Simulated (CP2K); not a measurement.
**ZnH2 (SMILES [H][Zn][H]): AM1**

What is the vertical electron affinity of ZnH2 at AM1? 

The calculation is run with CP2K 2026.2.

5 further runs of the same task are left out: 5 set aside as unsound or not needed.

## 1. The structure to begin with

ZnH2 has 3 atoms, charge 0, and is taken as a singlet. SMILES: `[H][Zn][H]`. The shape comes from GFN2-xTB, which is rough for such elements, and wasn't checked as a minimum.

Bond lengths: Zn1–H2 1.499 Å, Zn1–H3 1.499 Å. Angles: H2–Zn1–H3 180.0°.

## 2. The energy at AM1

File job.inp:

```
&GLOBAL
   PROJECT_NAME job
   RUN_TYPE ENERGY
   PRINT_LEVEL MEDIUM
&END

&FORCE_EVAL
   METHOD QS
   &DFT
      &QS
         METHOD AM1
         EPS_DEFAULT 1.0E-10
         &SE
            &COULOMB
               CUTOFF [angstrom] 50
               RC_RANGE [angstrom] 0
            &END
            &EXCHANGE
               CUTOFF [angstrom] 50
               RC_RANGE [angstrom] 0
            &END
         &END
      &END
      &POISSON
         PERIODIC NONE
         POISSON_SOLVER ANALYTIC
      &END
      &SCF
         SCF_GUESS ATOMIC
         EPS_SCF 1.0E-07
         MAX_SCF 30
         &OT
            MINIMIZER DIIS
            PRECONDITIONER FULL_SINGLE_INVERSE
         &END
         &OUTER_SCF
            EPS_SCF 1.0E-07
            MAX_SCF 5
         &END
      &END
      &PRINT
         &MOMENTS
            PERIODIC F
            REFERENCE COM
            MAX_MOMENT 1
         &END
         &MO_CUBES
            NLUMO 1
            NHOMO -1
            WRITE_CUBE F
         &END
         &HIRSHFELD OFF
         &END
      &END
   &END
   &SUBSYS
      &CELL
         ABC 16 16 19
         PERIODIC NONE
      &END
      &COORD
         Zn     0.000210     0.000120    -0.000080
         H     -0.018120    -0.022340     1.498900
         H      0.017920     0.022220    -1.498820
      &END
      &TOPOLOGY
         &CENTER_COORDINATES
         &END
      &END
   &END
&END
```

On the command line:

```bash
$ OMP_NUM_THREADS=1 cp2k.psmp -i job.inp -o job.out
```

The log of the run:

```text
CP2K| version string:                                       CP2K version 2026.2
 CP2K| Input file name                                                   job.inp

 GLOBAL| Basis set file name                                           BASIS_SET
 GLOBAL| Potential file name                                           POTENTIAL
 GLOBAL| Coordinate file name                                      __STD_INPUT__
 GLOBAL| Method name                                                        CP2K
 GLOBAL| Project name                                                        job
 GLOBAL| Run type                                                         ENERGY
 GLOBAL| FFT library                                                       FFTW3
 GLOBAL| Diagonalization library                                       ScaLAPACK
 GLOBAL| Global print level                                               MEDIUM
 GLOBAL| Total number of message passing processes                             1
 GLOBAL| Number of threads for this process                                    1
 GLOBAL| CPU model name                                                  UNKNOWN

 CELL| Volume [angstrom^3]:                                          4864.000000
 CELL| Vector a [angstrom]:      16.000     0.000     0.000   |a| =    16.000000
 CELL| Vector b [angstrom]:       0.000    16.000     0.000   |b| =    16.000000
 CELL| Vector c [angstrom]:       0.000     0.000    19.000   |c| =    19.000000
 CELL| Angle (b,c), alpha [degree]:                                    90.000000
 CELL| Angle (a,c), beta  [degree]:                                    90.000000
 CELL| Angle (a,b), gamma [degree]:                                    90.000000
 CELL| Numerically orthorhombic:                                             YES
 CELL| Periodicity                                                          NONE

 GENERATE|  Preliminary Number of Bonds generated:                             0
 GENERATE|  Achieved consistency in connectivity generation.

                                   2008 - 2015

 SEMIEMPIRICAL|                             Coulomb Integral cutoff/taper values
 SEMIEMPIRICAL| Cutoff [a.u.]                                             94.486
 SEMIEMPIRICAL| Taper  [a.u.]                                             94.486
 SEMIEMPIRICAL| Range  [a.u.]                                              0.000

 SEMIEMPIRICAL|                            Exchange Integral cutoff/taper values
 SEMIEMPIRICAL| Cutoff [a.u.]                                             94.486
 SEMIEMPIRICAL| Taper  [a.u.]                                             94.486
 SEMIEMPIRICAL| Range  [a.u.]                                              0.000

 ATOMIC KIND INFORMATION

  1. Atomic kind: Zn                                    Number of atoms:       1

     Orbital Basis Set                                               Zinc_STO-6G

       Number of orbital shell sets:                                           2
       Number of orbital shells:                                               2
       Number of primitive Cartesian functions:                               12
       Number of Cartesian basis functions:                                    4
       Number of spherical basis functions:                                    4
       Norm type:                                                              2

     AE Potential information for                                           Zinc
       Gaussian exponent of the core charge distribution:               1.280000
       Electronic configuration (s p d ...):                       2   0   0   0

  2. Atomic kind: H                                     Number of atoms:       2

     Orbital Basis Set                                           Hydrogen_STO-6G

       Number of orbital shell sets:                                           1
       Number of orbital shells:                                               1
       Number of primitive Cartesian functions:                                6
       Number of Cartesian basis functions:                                    1
       Number of spherical basis functions:                                    1
       Norm type:                                                              2

     AE Potential information for                                       Hydrogen
       Gaussian exponent of the core charge distribution:              12.500000
       Electronic configuration (s p d ...):                       1   0   0   0

 MOLECULE KIND INFORMATION

 All atoms are their own molecule, skipping detailed information

 TOTAL NUMBERS AND MAXIMUM NUMBERS

  Total number of            - Atomic kinds:                                   2
                             - Atoms:                                          3
                             - Shell sets:                                     4
                             - Shells:                                         4
                             - Primitive Cartesian functions:                 24
                             - Cartesian basis functions:                      6
                             - Spherical basis functions:                      6

  Maximum angular momentum of the orbital basis functions:                     1

 MODULE QUICKSTEP: ATOMIC COORDINATES IN ANGSTROM

   Atom Kind Element         X             Y             Z       Z(eff)     Mass
      1    1 Zn   30      8.000310      8.000180      9.499880   2.0000  65.3800
      2    2 H     1      7.981980      7.977720     10.998860   1.0000   1.0079
      3    2 H     1      8.018020      8.022280      8.001140   1.0000   1.0079

 SCF PARAMETERS         Density guess:                                    ATOMIC
                        --------------------------------------------------------
                        max_scf:                                              30
                        max_scf_history:                                       0
                        max_diis:                                              4
                        --------------------------------------------------------
                        eps_scf:                                        1.00E-07
                        eps_scf_history:                                0.00E+00
                        eps_diis:                                       0.00E+00
                        eps_eigval:                                     1.00E-05
                        --------------------------------------------------------
                        level_shift [a.u.]:                             0.000000
                        --------------------------------------------------------
                        Outer loop SCF in use
                        No variables optimised in outer loop
                        eps_scf                                         1.00E-07
                        max_scf                                                5
                        No outer loop optimization
                        step_size                                       5.00E-01

 PW_GRID| Information for grid number                                          1
 PW_GRID| Cutoff [a.u.]                                                      1.0
 PW_GRID| spherical cutoff:                                                   NO
 PW_GRID|   Bounds   1             -7       7                Points:          15
 PW_GRID|   Bounds   2             -7       7                Points:          15
 PW_GRID|   Bounds   3             -9       8                Points:          18
 PW_GRID| Volume element (a.u.^3)   8.105         Volume (a.u.^3)     32823.8994
 PW_GRID| Grid span                                                    FULLSPACE

 POISSON| Solver                                                        ANALYTIC
 POISSON| Periodicity                                                       NONE

 Extrapolation method: initial_guess

 Number of electrons:                                                          4
 Number of occupied orbitals:                                                  2
 Number of molecular orbitals:                                                 2

 Number of orbital functions:                                                  6
 Number of independent orbital functions:                                      6

 SCF WAVEFUNCTION OPTIMIZATION

  ----------------------------------- OT ---------------------------------------
  Minimizer      : DIIS                : direct inversion
                                         in the iterative subspace
                                         using   7 DIIS vectors
                                         safer DIIS on
  Preconditioner : FULL_SINGLE_INVERSE : inversion of
                                         H + eS - 2*(Sc)(c^T*H*c+const)(Sc)^T
  Precond_solver : DEFAULT
  stepsize       :    0.08000000                  energy_gap     :    0.08000000
  eps_taylor     :   0.10000E-15                  max_taylor     :             4
  ----------------------------------- OT ---------------------------------------

  Step     Update method      Time    Convergence         Total energy    Change
  ------------------------------------------------------------------------------
     1 OT DIIS     0.80E-01    0.0     0.29960616        -1.6882164536 -1.69E+00
     2 OT DIIS     0.80E-01    0.0     0.27002073        -1.7696261632 -8.14E-02
     3 OT DIIS     0.80E-01    0.0     0.24329181        -1.9346894590 -1.65E-01
     4 OT DIIS     0.80E-01    0.0     0.13736625        -2.0718879070 -1.37E-01
     5 OT DIIS     0.80E-01    0.0     0.23631971        -2.0481500551  2.37E-02
     6 OT DIIS     0.80E-01    0.0     0.13132024        -2.0767522844 -2.86E-02
     7 OT SD       0.80E-01    0.0     0.06880536        -2.0976810439 -2.09E-02
     8 OT DIIS     0.80E-01    0.0     0.03977626        -2.1012723520 -3.59E-03
     9 OT DIIS     0.80E-01    0.0     0.00938920        -2.1030003504 -1.73E-03
    10 OT DIIS     0.80E-01    0.0     0.00930615        -2.1030054050 -5.05E-06
    11 OT DIIS     0.80E-01    0.0     0.00297735        -2.1030906896 -8.53E-05
    12 OT DIIS     0.80E-01    0.0     0.00298823        -2.1030919409 -1.25E-06
    13 OT DIIS     0.80E-01    0.0     0.00071320        -2.1031037155 -1.18E-05
    14 OT DIIS     0.80E-01    0.0     0.00023032        -2.1031042137 -4.98E-07
    15 OT DIIS     0.80E-01    0.0     0.00001265        -2.1031042777 -6.39E-08
    16 OT DIIS     0.80E-01    0.0     0.00000199        -2.1031042779 -2.02E-10
    17 OT DIIS     0.80E-01    0.0     0.00000053        -2.1031042779 -1.41E-11
    18 OT DIIS     0.80E-01    0.0     0.00000061        -2.1031042779 -4.44E-13
    19 OT DIIS     0.80E-01    0.0     0.00000021        -2.1031042779 -4.78E-13
    20 OT DIIS     0.80E-01    0.0     0.00000012        -2.1031042779 -8.26E-14
    21 OT DIIS     0.80E-01    0.0     0.00000008        -2.1031042779 -2.22E-14

  *** SCF run converged in    21 steps ***

  Core-core repulsion energy [eV]:                             38.64862539477616
  Core Hamiltonian energy [eV]:                               -72.25112863947946
  Two-electron integral energy [eV]:                          -47.25174910216177
  Electronic energy [eV]:                                     -95.87700319056034

  Total energy [eV]:                                          -57.22837779578419

  Atomic reference energy [eV]:                                58.94324178219522
  Heat of formation [kcal/mol]:                                39.54570611703133

  outer SCF iter =    1 RMS gradient =   0.79E-07 energy =         -2.1031042779
  outer SCF loop converged in   1 iterations or   21 steps

 POPULATION ANALYSIS

  # Atom   Element   Kind        Atomic population                    Net charge
       1      Zn        1                 1.647482                      0.352518
       2      H         2                 1.176255                     -0.176255
       3      H         2                 1.176262                     -0.176262
 # Total charge                           4.000000                     -0.000000

 SE_DIPOLE| Dipole type                                             non-periodic
 SE_DIPOLE| Moment [a.u.]          -0.00054463      -0.00031516       0.00008195
 SE_DIPOLE| Moment [Debye]         -0.00138431      -0.00080107       0.00020829
 SE_DIPOLE| Derivative [a.u.]       0.00000000       0.00000000       0.00000000

 *** WARNING in qs_scf_post_se.F:140 :: Printing of MO cube files not ***
 *** implemented for Semi-Empirical method.                           ***

 ENERGY| Total FORCE_EVAL ( QS ) energy [hartree]             -2.103104277880951

 MEMORY| Estimated peak process memory [MiB]                                 139

 -------------------------------------------------------------------------------
 ----                             MULTIGRID INFO                            ----
 -------------------------------------------------------------------------------
 total grid count     :           342              cutoff [a.u.]            1.00

 -------------------------------------------------------------------------------
 -                                                                             -
 -                                T I M I N G                                  -
 -                                                                             -
 -------------------------------------------------------------------------------
 SUBROUTINE                       CALLS  ASD         SELF TIME        TOTAL TIME
                                MAXIMUM       AVERAGE  MAXIMUM  AVERAGE  MAXIMUM
 CP2K                                 1  1.0    0.003    0.003    0.155    0.155
 qs_energies                          1  2.0    0.000    0.000    0.149    0.149
 scf_env_do_scf                       1  3.0    0.000    0.000    0.147    0.147
 scf_env_do_scf_inner_loop           21  4.0    0.001    0.001    0.144    0.144
 qs_scf_new_mos                      21  5.0    0.000    0.000    0.131    0.131
 qs_scf_loop_do_ot                   21  6.0    0.000    0.000    0.131    0.131
 ot_scf_mini                         21  7.0    0.000    0.000    0.125    0.125
 dbcsr_multiply_generic             443 10.2    0.007    0.007    0.117    0.117
 ot_mini                             21  8.0    0.000    0.000    0.087    0.087
 qs_ot_get_derivative                21  9.0    0.000    0.000    0.073    0.073
 qs_ot_get_derivative_diag           20 10.0    0.000    0.000    0.055    0.055
 make_m2s                           886 11.2    0.004    0.004    0.048    0.048
 multiply_cannon                    443 11.2    0.021    0.021    0.034    0.034
 qs_ot_get_p                         22  7.9    0.000    0.000    0.027    0.027
 make_images                        886 12.2    0.010    0.010    0.026    0.026
 -------------------------------------------------------------------------------

 -------------------------------------------------------------------------------
```

It took 0.4 s on 1 thread of Arm Neoverse V1, shared host.

(Part 1 of 2 ends here.)
